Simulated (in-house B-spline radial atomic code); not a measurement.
# Es³⁹⁺: binding energies from hole states

How tightly is each shell of Es³⁹⁺ bound, and how much do the other electrons relax when one leaves?

Program: in-house B-spline radial atomic code version 1. Level of theory: Dirac-Hartree-Fock, average of configuration, Fermi nucleus, basis-set limit. These are calculated values, not measurements, unless marked.

### 1 The system

- element: einsteinium (Z = 99)
- charge: +39
- electrons: 60
- configuration: [Kr] 4d10 4f14
- Hamiltonian: Dirac-Coulomb
- nucleus: Fermi, rms radius 5.850 fm

The outer shells:

[Kr] 4d10 4f14
```
[Kr] core
4d [↑↓][↑↓][↑↓][↑↓][↑↓]
4f [↑↓][↑↓][↑↓][↑↓][↑↓][↑↓][↑↓]
```

The run's settings:

```ini
Z = 99
electrons = 60.0
configuration = [Kr] 4d10 4f14
hamiltonian = dirac
method = hf
spin_polarised = False
nucleus = fermi
rms_radius = 5.850476623640732
mass_number = 252
atomic_mass = 252.082979173
speed_of_light = 137.035999084
```

From the earlier run of the reference: total energy -33170.254271 hartree. Levels, eight at most:

| orbital | occupation | energy (eV) | <r> (bohr) |
| --- | --- | --- | --- |
| 3d5/2 | 6 | -5745.88 | 0.1282 |
| 4s1/2 | 2 | -3183.95 | 0.2811 |
| 4p1/2 | 2 | -2990.40 | 0.2778 |
| 4p3/2 | 4 | -2618.64 | 0.3123 |
| 4d3/2 | 4 | -2314.25 | 0.3045 |
| 4d5/2 | 6 | -2246.23 | 0.3145 |
| 4f5/2 | 6 | -1848.98 | 0.2936 |
| 4f7/2 | 8 | -1829.99 | 0.2982 |

### 2 The 1s hole

Changes to the settings of step 1:

```diff
@@ -1,4 +1,4 @@
 Z = 99
-electrons = 60.0
-configuration = [Kr] 4d10 4f14
+electrons = 59.0
+configuration = 1s1 2s2 2p6 3s2 3p6 3d10 4s2 4p6 4d10 4f14
 hamiltonian = dirac
```

Main fields of the result record, rounded:

```text
{
  "status": "converged",
  "scf [iteration, energy, orbital gradient]": [
    [1, -27765.0430951, 7.1],
    [2, -27969.3059411, 2.61],
    [3, -27994.0730409, 0.901],
    [4, -27997.0053029, 0.304],
    [5, -27997.3218981, 0.0983],
    [6, -27997.3668158, 0.00293],
    [7, -27997.3668421, 5.53e-05],
    [8, -27997.3668421, 2.82e-06],
    [9, -27997.3668421, 1.4e-07]
  ],
  "energy [hartree]": {"total": -27997.3668421, "kinetic": 35102.1061913, "nuclear": -71162.5677447, "coulomb": 8462.15385321, "exact_exchange": -399.059141972},
  "breit [hartree]": {"gaunt": 29.07035, "retardation": -3.825183, "frequency_dependence": -0.7867036},
  "qed [hartree]": {"self_energy": 29.79962, "uehling": -8.11508, "wichmann_kroll": 0.4664323},
  "recoil [hartree]": 0.03637368,
  "total_with_corrections [hartree]": -27950.7210364,
  "orbitals [hartree, bohr; first row names the columns]": [
    ["name", "occ", "eps", "<r>"],
    ["1s1/2", 1.0, -5248.9141, 0.01218],
    ["2s1/2", 2.0, -1063.1505, 0.04984],
    ["2p1/2", 2.0, -1035.9102, 0.039734],
    ["2p3/2", 4.0, -823.81541, 0.050941],
    ["3s1/2", 2.0, -316.20139, 0.12982],
    ["3p1/2", 2.0, -302.14804, 0.12098],
    ["3p3/2", 4.0, -251.56142, 0.14078],
    ["3d3/2", 4.0, -227.89588, 0.12078],
    ["3d5/2", 6.0, -218.05783, 0.12655],
    ["4s1/2", 2.0, -121.00824, 0.27771],
    ["4p1/2", 2.0, -114.18208, 0.27355],
    ["4p3/2", 4.0, -99.899163, 0.30784],
    ["4d3/2", 4.0, -88.584384, 0.2996],
    ["4d5/2", 6.0, -85.942699, 0.30957],
    ["4f5/2", 6.0, -71.076714, 0.28832],
    ["4f7/2", 8.0, -70.333564, 0.29295]
  ],
  "sum_r [bohr^k]": {"-1": 718.9796, "1": 12.16545, "2": 3.574431},
  "energy_minus_base [hartree]": 5172.88743,
  "energy_minus_base_with_corrections [hartree]": 5137.79317
}
```

Run time: 0.68 s. Hardware: 1 thread, shared host.

energy_minus_base is the energy less that of the reference run.

### 3 The 2s hole

Changes to the settings of step 2:

```diff
@@ -2,3 +2,3 @@
 electrons = 59.0
-configuration = 1s1 2s2 2p6 3s2 3p6 3d10 4s2 4p6 4d10 4f14
+configuration = 1s2 2s1 2p6 3s2 3p6 3d10 4s2 4p6 4d10 4f14
 hamiltonian = dirac
```

Main fields:

```text
{
  "status": "converged",
  "scf [iteration, energy, orbital gradient]": [
    [1, -31899.9271701, 7.1],
    [2, -32102.2469117, 2.58],
    [3, -32126.454699, 0.895],
    [4, -32129.3264003, 0.303],
    [5, -32129.6376379, 0.0974],
    [6, -32129.6815723, 0.00302],
    [7, -32129.6816003, 7.08e-05],
    [8, -32129.6816003, 2.17e-06],
    [9, -32129.6816003, 1.29e-07]
  ],
  "energy [hartree]": {"total": -32129.6816003, "kinetic": 40815.1469958, "nuclear": -81133.5952484, "coulomb": 8639.61688486, "exact_exchange": -450.850232572},
  "breit [hartree]": {"gaunt": 51.11791, "retardation": -5.326126, "frequency_dependence": -1.478449},
  "qed [hartree]": {"self_energy": 43.89235, "uehling": -12.32185, "wichmann_kroll": 0.7117011},
  "recoil [hartree]": 0.03796543,
  "total_with_corrections [hartree]": -32053.048093,
  "orbitals [hartree, bohr; first row names the columns]": [
    ["name", "occ", "eps", "<r>"],
    ["1s1/2", 2.0, -5196.9593, 0.0122],
    ["2s1/2", 1.0, -1057.0071, 0.050243],
    ["2p1/2", 2.0, -1023.3842, 0.040117],
    ["2p3/2", 4.0, -817.03907, 0.05125],
    ["3s1/2", 2.0, -314.54011, 0.13026],
    ["3p1/2", 2.0, -300.05572, 0.12167],
    ["3p3/2", 4.0, -250.4788, 0.14128],
    ["3d3/2", 4.0, -227.62047, 0.12103],
    ["3d5/2", 6.0, -217.89295, 0.12675],
    ["4s1/2", 2.0, -120.56415, 0.27857],
    ["4p1/2", 2.0, -113.62637, 0.27475],
    ["4p3/2", 4.0, -99.605151, 0.30868],
    ["4d3/2", 4.0, -88.501702, 0.29997],
    ["4d5/2", 6.0, -85.890856, 0.30983],
    ["4f5/2", 6.0, -71.137705, 0.28808],
    ["4f7/2", 8.0, -70.392305, 0.29271]
  ],
  "sum_r [bohr^k]": {"-1": 819.7808, "1": 12.14393, "2": 3.578535},
  "energy_minus_base [hartree]": 1040.57267,
  "energy_minus_base_with_corrections [hartree]": 1035.46611
}
```

It took 0.73 s on 1 thread, shared host.

### 4 The 2p1/2 hole

In configurations, a minus sign after the shell means j = l − 1/2 and a plus sign j = l + 1/2; the count of electrons follows.

Changes to the settings of step 3:

```diff
@@ -2,3 +2,3 @@
 electrons = 59.0
-configuration = 1s2 2s1 2p6 3s2 3p6 3d10 4s2 4p6 4d10 4f14
+configuration = 1s2 2s2 2p-1 2p+4 3s2 3p6 3d10 4s2 4p6 4d10 4f14
 hamiltonian = dirac
```

Main fields:

```text
{
  "status": "converged",
  "scf [iteration, energy, orbital gradient]": [
    [1, -31933.2426856, 7.1],
    [2, -32135.8946977, 2.59],
    [3, -32160.2500317, 0.897],
    [4, -32163.1376577, 0.303],
    [5, -32163.4502531, 0.0977],
    [6, -32163.4944498, 0.00303],
    [7, -32163.4944781, 6.65e-05],
    [8, -32163.4944781, 2.19e-06],
    [9, -32163.4944781, 1.18e-07]
  ],
  "energy [hartree]": {"total": -32163.4944781, "kinetic": 40869.0609593, "nuclear": -81190.2216401, "coulomb": 8609.69145206, "exact_exchange": -452.025249281},
  "breit [hartree]": {"gaunt": 48.95008, "retardation": -5.128509, "frequency_dependence": -1.455685},
  "qed [hartree]": {"self_energy": 46.45634, "uehling": -13.03765, "wichmann_kroll": 0.7478734},
  "recoil [hartree]": 0.04195346,
  "total_with_corrections [hartree]": -32086.9200785,
  "orbitals [hartree, bohr; first row names the columns]": [
    ["name", "occ", "eps", "<r>"],
    ["1s1/2", 2.0, -5203.2243, 0.01219],
    ["2s1/2", 2.0, -1056.9727, 0.050078],
    ["2p1/2", 1.0, -1027.7235, 0.040238],
    ["2p3/2", 4.0, -819.71602, 0.051162],
    ["3s1/2", 2.0, -315.10386, 0.13018],
    ["3p1/2", 2.0, -299.98315, 0.12155],
    ["3p3/2", 4.0, -250.81624, 0.14113],
    ["3d3/2", 4.0, -227.57006, 0.12103],
    ["3d5/2", 6.0, -218.0584, 0.12663],
    ["4s1/2", 2.0, -120.70511, 0.27832],
    ["4p1/2", 2.0, -113.62072, 0.27472],
    ["4p3/2", 4.0, -99.69437, 0.30843],
    ["4d3/2", 4.0, -88.492113, 0.29998],
    ["4d5/2", 6.0, -85.935875, 0.30965],
    ["4f5/2", 6.0, -71.122155, 0.28814],
    ["4f7/2", 8.0, -70.378896, 0.29276]
  ],
  "sum_r [bohr^k]": {"-1": 820.3698, "1": 12.14986, "2": 3.57769},
  "energy_minus_base [hartree]": 1006.75979,
  "energy_minus_base_with_corrections [hartree]": 1001.59413
}
```

Wall time 0.71 s (1 thread, shared host).

### 5 The 2p3/2 hole

Changes to the settings of step 4:

```diff
@@ -2,3 +2,3 @@
 electrons = 59.0
-configuration = 1s2 2s2 2p-1 2p+4 3s2 3p6 3d10 4s2 4p6 4d10 4f14
+configuration = 1s2 2s2 2p-2 2p+3 3s2 3p6 3d10 4s2 4p6 4d10 4f14
 hamiltonian = dirac
```

Main fields:

```text
{
  "status": "converged",
  "scf [iteration, energy, orbital gradient]": [
    [1, -32137.9908592, 7.1],
    [2, -32340.1725127, 2.58],
    [3, -32364.3614915, 0.895],
    [4, -32367.2311058, 0.303],
    [5, -32367.5421058, 0.0987],
    [6, -32367.5860091, 0.00306],
    [7, -32367.5860379, 6.97e-05],
    [8, -32367.5860379, 2.25e-06],
    [9, -32367.5860379, 1.14e-07]
  ],
  "energy [hartree]": {"total": -32367.5860379, "kinetic": 41689.3046422, "nuclear": -82246.5153664, "coulomb": 8646.2434671, "exact_exchange": -456.618780745},
  "breit [hartree]": {"gaunt": 51.06368, "retardation": -5.119027, "frequency_dependence": -1.129704},
  "qed [hartree]": {"self_energy": 46.55635, "uehling": -13.19552, "wichmann_kroll": 0.7587224},
  "recoil [hartree]": 0.04060171,
  "total_with_corrections [hartree]": -32288.6109345,
  "orbitals [hartree, bohr; first row names the columns]": [
    ["name", "occ", "eps", "<r>"],
    ["1s1/2", 2.0, -5195.5805, 0.012196],
    ["2s1/2", 2.0, -1054.9824, 0.050133],
    ["2p1/2", 2.0, -1024.0608, 0.040131],
    ["2p3/2", 3.0, -818.14217, 0.051436],
    ["3s1/2", 2.0, -314.77154, 0.13029],
    ["3p1/2", 2.0, -300.0465, 0.12168],
    ["3p3/2", 4.0, -250.34128, 0.14119],
    ["3d3/2", 4.0, -227.66751, 0.12101],
    ["3d5/2", 6.0, -217.7659, 0.12682],
    ["4s1/2", 2.0, -120.61704, 0.2785],
    ["4p1/2", 2.0, -113.62388, 0.27475],
    ["4p3/2", 4.0, -99.572809, 0.30875],
    ["4d3/2", 4.0, -88.515914, 0.29992],
    ["4d5/2", 6.0, -85.863931, 0.30993],
    ["4f5/2", 6.0, -71.14137, 0.28807],
    ["4f7/2", 8.0, -70.39403, 0.29271]
  ],
  "sum_r [bohr^k]": {"-1": 831.0418, "1": 12.14378, "2": 3.578899},
  "energy_minus_base [hartree]": 802.668233,
  "energy_minus_base_with_corrections [hartree]": 799.90327
}
```

It took 0.7 s on 1 thread, shared host.

### 6 The 3s hole

Changes to the settings of step 5:

```diff
@@ -2,3 +2,3 @@
 electrons = 59.0
-configuration = 1s2 2s2 2p-2 2p+3 3s2 3p6 3d10 4s2 4p6 4d10 4f14
+configuration = 1s2 2s2 2p6 3s1 3p6 3d10 4s2 4p6 4d10 4f14
 hamiltonian = dirac
```

Main fields:

```text
{
  "status": "converged",
  "scf [iteration, energy, orbital gradient]": [
    [1, -32639.5496664, 7.9],
    [2, -32836.9914707, 3.29],
    [3, -32859.8584818, 1.03],
    [4, -32862.5937122, 0.312],
    [5, -32862.8940405, 0.131],
    [6, -32862.93562, 0.00307],
    [7, -32862.9356488, 7.7e-05],
    [8, -32862.9356488, 1.78e-06],
    [9, -32862.9356488, 1.21e-07]
  ],
  "energy [hartree]": {"total": -32862.9356488, "kinetic": 42030.5275966, "nuclear": -83191.3548583, "coulomb": 8765.29240033, "exact_exchange": -467.400787445},
  "breit [hartree]": {"gaunt": 53.65159, "retardation": -5.564284, "frequency_dependence": -1.439181},
  "qed [hartree]": {"self_energy": 46.1381, "uehling": -12.96984, "wichmann_kroll": 0.7469099},
  "recoil [hartree]": 0.03917778,
  "total_with_corrections [hartree]": -32782.3331748,
  "orbitals [hartree, bohr; first row names the columns]": [
    ["name", "occ", "eps", "<r>"],
    ["1s1/2", 2.0, -5184.2997, 0.0122],
    ["2s1/2", 2.0, -1048.7444, 0.050282],
    ["2p1/2", 2.0, -1015.7198, 0.040262],
    ["2p3/2", 4.0, -811.02913, 0.05143],
    ["3s1/2", 1.0, -313.42544, 0.13109],
    ["3p1/2", 2.0, -297.56144, 0.1223],
    ["3p3/2", 4.0, -248.56192, 0.14203],
    ["3d3/2", 4.0, -225.73044, 0.12187],
    ["3d5/2", 6.0, -216.24609, 0.12755],
    ["4s1/2", 2.0, -120.16998, 0.27913],
    ["4p1/2", 2.0, -113.20193, 0.27572],
    ["4p3/2", 4.0, -99.263123, 0.30966],
    ["4d3/2", 4.0, -88.17924, 0.30113],
    ["4d5/2", 6.0, -85.61064, 0.31091],
    ["4f5/2", 6.0, -71.137243, 0.2885],
    ["4f7/2", 8.0, -70.400583, 0.29307]
  ],
  "sum_r [bohr^k]": {"-1": 840.5805, "1": 12.1017, "2": 3.58185},
  "energy_minus_base [hartree]": 307.318623,
  "energy_minus_base_with_corrections [hartree]": 306.181029
}
```

It took 0.72 s on 1 thread, shared host.

### 7 The 3p1/2 hole

Changes to the settings of step 6:

```diff
@@ -2,3 +2,3 @@
 electrons = 59.0
-configuration = 1s2 2s2 2p6 3s1 3p6 3d10 4s2 4p6 4d10 4f14
+configuration = 1s2 2s2 2p6 3s2 3p-1 3p+4 3d10 4s2 4p6 4d10 4f14
 hamiltonian = dirac
```

Main fields:

```text
{
  "status": "converged",
  "scf [iteration, energy, orbital gradient]": [
    [1, -32654.1892516, 7.87],
    [2, -32852.2153485, 3.22],
    [3, -32875.2167135, 1.01],
    [4, -32877.9684874, 0.313],
    [5, -32878.2704732, 0.128],
    [6, -32878.3123133, 0.00309],
    [7, -32878.3123428, 7.61e-05],
    [8, -32878.3123428, 1.61e-06],
    [9, -32878.3123428, 1.18e-07]
  ],
  "energy [hartree]": {"total": -32878.3123428, "kinetic": 42053.6715444, "nuclear": -83218.9774036, "coulomb": 8754.98990608, "exact_exchange": -467.996389621},
  "breit [hartree]": {"gaunt": 53.21588, "retardation": -5.528606, "frequency_dependence": -1.452154},
  "qed [hartree]": {"self_energy": 46.7241, "uehling": -13.13645, "wichmann_kroll": 0.7551489},
  "recoil [hartree]": 0.04013634,
  "total_with_corrections [hartree]": -32797.6942976,
  "orbitals [hartree, bohr; first row names the columns]": [
    ["name", "occ", "eps", "<r>"],
    ["1s1/2", 2.0, -5185.5375, 0.012199],
    ["2s1/2", 2.0, -1049.5719, 0.050235],
    ["2p1/2", 2.0, -1015.9012, 0.040294],
    ["2p3/2", 4.0, -811.61257, 0.051418],
    ["3s1/2", 2.0, -312.87651, 0.13078],
    ["3p1/2", 1.0, -298.49605, 0.12262],
    ["3p3/2", 4.0, -249.10556, 0.1419],
    ["3d3/2", 4.0, -225.53772, 0.12181],
    ["3d5/2", 6.0, -216.5407, 0.12748],
    ["4s1/2", 2.0, -120.29604, 0.27917],
    ["4p1/2", 2.0, -113.11442, 0.27554],
    ["4p3/2", 4.0, -99.319211, 0.30953],
    ["4d3/2", 4.0, -88.191824, 0.30106],
    ["4d5/2", 6.0, -85.644305, 0.31079],
    ["4f5/2", 6.0, -71.108828, 0.28862],
    ["4f7/2", 8.0, -70.424665, 0.29289]
  ],
  "sum_r [bohr^k]": {"-1": 840.8635, "1": 12.10634, "2": 3.581905},
  "energy_minus_base [hartree]": 291.941929,
  "energy_minus_base_with_corrections [hartree]": 290.819906
}
```

It took 0.69 s on 1 thread, shared host.

### 8 The 3p3/2 hole

Changes to the settings of step 7:

```diff
@@ -2,3 +2,3 @@
 electrons = 59.0
-configuration = 1s2 2s2 2p6 3s2 3p-1 3p+4 3d10 4s2 4p6 4d10 4f14
+configuration = 1s2 2s2 2p6 3s2 3p-2 3p+3 3d10 4s2 4p6 4d10 4f14
 hamiltonian = dirac
```

Main fields:

```text
{
  "status": "converged",
  "scf [iteration, energy, orbital gradient]": [
    [1, -32704.89897, 7.56],
    [2, -32901.2343858, 3.03],
    [3, -32923.767574, 1.01],
    [4, -32926.4722447, 0.341],
    [5, -32926.7707007, 0.118],
    [6, -32926.8116999, 0.00314],
    [7, -32926.81173, 7.66e-05],
    [8, -32926.81173, 1.76e-06],
    [9, -32926.81173, 1.25e-07]
  ],
  "energy [hartree]": {"total": -32926.81173, "kinetic": 42250.2860901, "nuclear": -83482.2140153, "coulomb": 8774.92253435, "exact_exchange": -469.806339102},
  "breit [hartree]": {"gaunt": 53.66842, "retardation": -5.528424, "frequency_dependence": -1.360426},
  "qed [hartree]": {"self_energy": 46.75582, "uehling": -13.17955, "wichmann_kroll": 0.7580611},
  "recoil [hartree]": 0.03974557,
  "total_with_corrections [hartree]": -32845.6580948,
  "orbitals [hartree, bohr; first row names the columns]": [
    ["name", "occ", "eps", "<r>"],
    ["1s1/2", 2.0, -5183.6148, 0.0122],
    ["2s1/2", 2.0, -1048.6339, 0.050252],
    ["2p1/2", 2.0, -1015.38, 0.040264],
    ["2p3/2", 4.0, -810.5391, 0.051475],
    ["3s1/2", 2.0, -312.51443, 0.13083],
    ["3p1/2", 2.0, -297.74013, 0.12234],
    ["3p3/2", 3.0, -248.87607, 0.14245],
    ["3d3/2", 4.0, -225.58457, 0.12194],
    ["3d5/2", 6.0, -215.91409, 0.1276],
    ["4s1/2", 2.0, -120.22883, 0.27934],
    ["4p1/2", 2.0, -113.18183, 0.27579],
    ["4p3/2", 4.0, -99.208188, 0.30943],
    ["4d3/2", 4.0, -88.151544, 0.30124],
    ["4d5/2", 6.0, -85.573316, 0.31109],
    ["4f5/2", 6.0, -71.126654, 0.28862],
    ["4f7/2", 8.0, -70.35769, 0.29336]
  ],
  "sum_r [bohr^k]": {"-1": 843.5232, "1": 12.09637, "2": 3.58169},
  "energy_minus_base [hartree]": 243.442541,
  "energy_minus_base_with_corrections [hartree]": 242.856109
}
```

Wall time 0.77 s (1 thread, shared host).

Radial density 4πr²n(r) and radial functions P(r) = rR(r):

```
r (bohr)     4πr²n    3p3/2   4f7/2
 0.00105     36.41   0.0167  0.0000
 0.00151     55.26   0.0322  0.0000
 0.00218     80.70   0.0617  0.0000
 0.00314     110.8   0.1161  0.0000
 0.00452     139.9   0.2135  0.0000
 0.00651     158.3   0.3808  0.0001
 0.00939     156.6   0.6496  0.0004
  0.0135     141.2   1.0291  0.0017
  0.0195     140.7   1.4722  0.0061
  0.0281     172.5   1.7598  0.0213
  0.0405     190.8   1.4895  0.0686
  0.0584     162.7   0.2783  0.1986
  0.0842     169.8  -1.6038  0.4979
   0.121     176.4  -2.8547  1.0261
   0.175     119.9  -2.3797  1.6679
   0.252     135.8  -0.9970  1.9595
   0.364     87.57  -0.1875  1.5282
   0.524     14.57  -0.0156  0.6924
   0.755    0.4360  -0.0008  0.1421
    1.09  0.001252   0.0000  0.0089
```

Clear maxima of the radial density (full grid of the record): 0.0078, 0.041, 0.10, 0.25 bohr.

### 9 The 3d3/2 hole

Changes to the settings of step 8:

```diff
@@ -2,3 +2,3 @@
 electrons = 59.0
-configuration = 1s2 2s2 2p6 3s2 3p-2 3p+3 3d10 4s2 4p6 4d10 4f14
+configuration = 1s2 2s2 2p6 3s2 3p6 3d-3 3d+6 4s2 4p6 4d10 4f14
 hamiltonian = dirac
```

Main fields:

```text
{
  "status": "converged",
  "scf [iteration, energy, orbital gradient]": [
    [1, -32726.7922449, 7.09],
    [2, -32924.6184346, 2.93],
    [3, -32947.4507951, 0.978],
    [4, -32950.1904738, 0.314],
    [5, -32950.4921405, 0.116],
    [6, -32950.5337306, 0.00304],
    [7, -32950.5337592, 6.11e-05],
    [8, -32950.5337592, 1.38e-06],
    [9, -32950.5337592, 1.19e-07]
  ],
  "energy [hartree]": {"total": -32950.5337592, "kinetic": 42278.0677462, "nuclear": -83518.4695548, "coulomb": 8760.36290933, "exact_exchange": -470.494859867},
  "breit [hartree]": {"gaunt": 53.82014, "retardation": -5.578164, "frequency_dependence": -1.429142},
  "qed [hartree]": {"self_energy": 46.8722, "uehling": -13.18066, "wichmann_kroll": 0.7582247},
  "recoil [hartree]": 0.04006842,
  "total_with_corrections [hartree]": -32869.2310958,
  "orbitals [hartree, bohr; first row names the columns]": [
    ["name", "occ", "eps", "<r>"],
    ["1s1/2", 2.0, -5183.5285, 0.012201],
    ["2s1/2", 2.0, -1049.3515, 0.050253],
    ["2p1/2", 2.0, -1015.7155, 0.040261],
    ["2p3/2", 4.0, -811.44675, 0.051438],
    ["3s1/2", 2.0, -313.27247, 0.13074],
    ["3p1/2", 2.0, -297.76203, 0.12229],
    ["3p3/2", 4.0, -249.17687, 0.14189],
    ["3d3/2", 3.0, -226.06204, 0.12238],
    ["3d5/2", 6.0, -216.65937, 0.12744],
    ["4s1/2", 2.0, -120.31504, 0.27916],
    ["4p1/2", 2.0, -113.21718, 0.27568],
    ["4p3/2", 4.0, -99.322164, 0.30953],
    ["4d3/2", 4.0, -88.149078, 0.30068],
    ["4d5/2", 6.0, -85.66345, 0.31073],
    ["4f5/2", 6.0, -71.064197, 0.28884],
    ["4f7/2", 8.0, -70.431703, 0.29284]
  ],
  "sum_r [bohr^k]": {"-1": 843.8894, "1": 12.10721, "2": 3.582432},
  "energy_minus_base [hartree]": 219.720512,
  "energy_minus_base_with_corrections [hartree]": 219.283108
}
```

Wall time 0.7 s (1 thread, shared host).

### 10 Binding energies

| hole | ΔSCF (eV) | with Breit, QED, recoil (eV) | −ε of the parent (eV) | −ε less ΔSCF (eV) |
| --- | --- | --- | --- | --- |
| 1s | 140761.4 | 139806.5 | 140852.5 | 91.05 |
| 2s | 28315.4 | 28176.5 | 28362.7 | 47.30 |
| 2p1/2 | 27395.3 | 27254.8 | 27448.8 | 53.48 |
| 2p3/2 | 21841.7 | 21766.5 | 21887.8 | 46.04 |
| 3s | 8362.57 | 8331.61 | 8383.28 | 20.71 |
| 3p1/2 | 7944.14 | 7913.61 | 7966.51 | 22.36 |
| 3p3/2 | 6624.41 | 6608.45 | 6643.00 | 18.59 |
| 3d3/2 | 5978.90 | 5967.00 | 6001.06 | 22.17 |

What this shows: Relaxation of the remaining electrons brings each binding energy under −ε, by 91.1 eV for 1s and 22.17 eV for 3d3/2. The difference of the 1s and 2p3/2 holes gives a Kα1 line at 118040.0 eV for this charge state (with Breit, QED and recoil). The spin-orbit splitting of the 2p hole is 5488.29 eV with those corrections. Values are for the free ion, measured from the vacuum level.
